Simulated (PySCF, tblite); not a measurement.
# C₄H₁₁AsOSi₂: geometry, infrared bands and NMR shifts

Wanted: the infrared bands and NMR shifts of C₄H₁₁AsOSi₂ (`CCO[Si@@H]1C=C[SiH2][AsH]1`), by calculation.

Computed with tblite 0.8.0 and PySCF 2.14.0, with density-fitted response routines of our own, on a single molecule in the gas phase. Atoms count from 0, in the outputs and in this text.

## (1) The starting structure

19 atoms, charge 0, multiplicity 1; geometry from: force field or distance geometry start.

Bonds of the start (Å): C0–C1 1.53, C1–O2 1.38, O2–Si3 1.71, Si3–C4 1.80, C4–C5 1.26, C5–Si6 1.82, Si6–As7 2.37, As7–Si3 2.34, C0–H8 1.13, C0–H9 1.10, C0–H10 1.10, C1–H11 1.13, C1–H12 1.13, Si3–H13 1.47, C4–H14 1.16, C5–H15 1.13, Si6–H16 1.47, Si6–H17 1.45, As7–H18 1.58.

## (2) Geometry optimisation with GFN2-xTB

What the job is given:

```
{"job": {"kind": "relax", "xc": "GFN2-xTB", "basis": "xTB"}, "charge": 0, "multiplicity": 1}
C      3.362900     0.621700     0.209400
C      2.159900    -0.316500     0.361400
O      1.014600     0.189000    -0.224600
Si    -0.272700    -0.912800    -0.011300
C     -1.648400    -0.593200    -1.133300
C     -2.593300     0.214300    -0.904300
Si    -2.676700     1.168000     0.648800
As    -1.385300    -0.321400     1.964100
H      3.176400     1.506600     0.885900
H      3.395100     0.972300    -0.834500
H      4.294100     0.126900     0.531600
H      2.369000    -1.287100    -0.170200
H      1.982400    -0.493900     1.461300
H      0.176800    -2.309300     0.017700
H     -1.645500    -1.159700    -2.141800
H     -3.429600     0.377900    -1.653200
H     -1.908000     2.423400     0.598400
H     -4.010700     1.322800     1.195800
H     -2.370700    -1.519800     2.251900
```

Launch:

```bash
$ OMP_NUM_THREADS=1 python probes_run.py task.json out
```

One launch serves the whole session: the jobs run in the order shown.

**Question.** This job is followed by: GFN2-xTB harmonic vibrations, gas phase; GIAO PBE0/pcSseg-1 NMR shielding, non-relativistic, gas phase. Predict these results of the whole session: strongest single infrared mode (GFN2-xTB); zero-point energy (GFN2-xTB); ¹³C shifts against TMS (PBE0/pcSseg-1); ¹H shifts against TMS (PBE0/pcSseg-1, means over atoms taken as alike); ¹⁷O shifts against H2O (PBE0/pcSseg-1); ²⁹Si shifts against TMS (PBE0/pcSseg-1); ⁷⁵As shifts against AsH3 (PBE0/pcSseg-1).

The runs gave:

```
                                                              quantity                                                     value
                             strongest single infrared mode (GFN2-xTB)                                     1862 cm⁻¹, 605 km/mol
                                          zero-point energy (GFN2-xTB)                                             83.6 kcal/mol
                                ¹³C shifts against TMS (PBE0/pcSseg-1)                              163.4, 156.7, 63.0, 21.2 ppm
¹H shifts against TMS (PBE0/pcSseg-1, means over atoms taken as alike)  7.76, 7.50, 6.34, 5.14, 5.02, 4.17, 4.09, 1.22, 0.64 ppm
                                ¹⁷O shifts against H2O (PBE0/pcSseg-1)                                                  51.6 ppm
                               ²⁹Si shifts against TMS (PBE0/pcSseg-1)                                           33.1, -22.5 ppm
                              ⁷⁵As shifts against AsH3 (PBE0/pcSseg-1)                                                  -148 ppm
```

What this shows: Over 92 steps the energy fell by 1.166 eV; of the close pairs, Si3–C4 changed most, 1.804 to 1.888 Å. The lowest mode is imaginary (29i cm⁻¹), so the xTB geometry is not a minimum. The strongest single mode, at 1862 cm⁻¹, moves mainly H18. GFN2-xTB is a fitted tight-binding method: band positions and strengths are rough. Its intensities can rank the bands wrongly. At PBE0/pcSseg-1: Shielding is most anisotropic at As7 (span 374 ppm, paramagnetic term -747 ppm). Spin-orbit coupling is left out, which matters for shieldings and couplings at and beside the heavy atoms.

Wall times with 19 atoms in the input: PBE0/pcSseg-1 NMR shielding in PySCF, 55 s, on one thread of Arm Neoverse V2. Each time covers all that its run computed. The hosts were shared, so the times are rough.
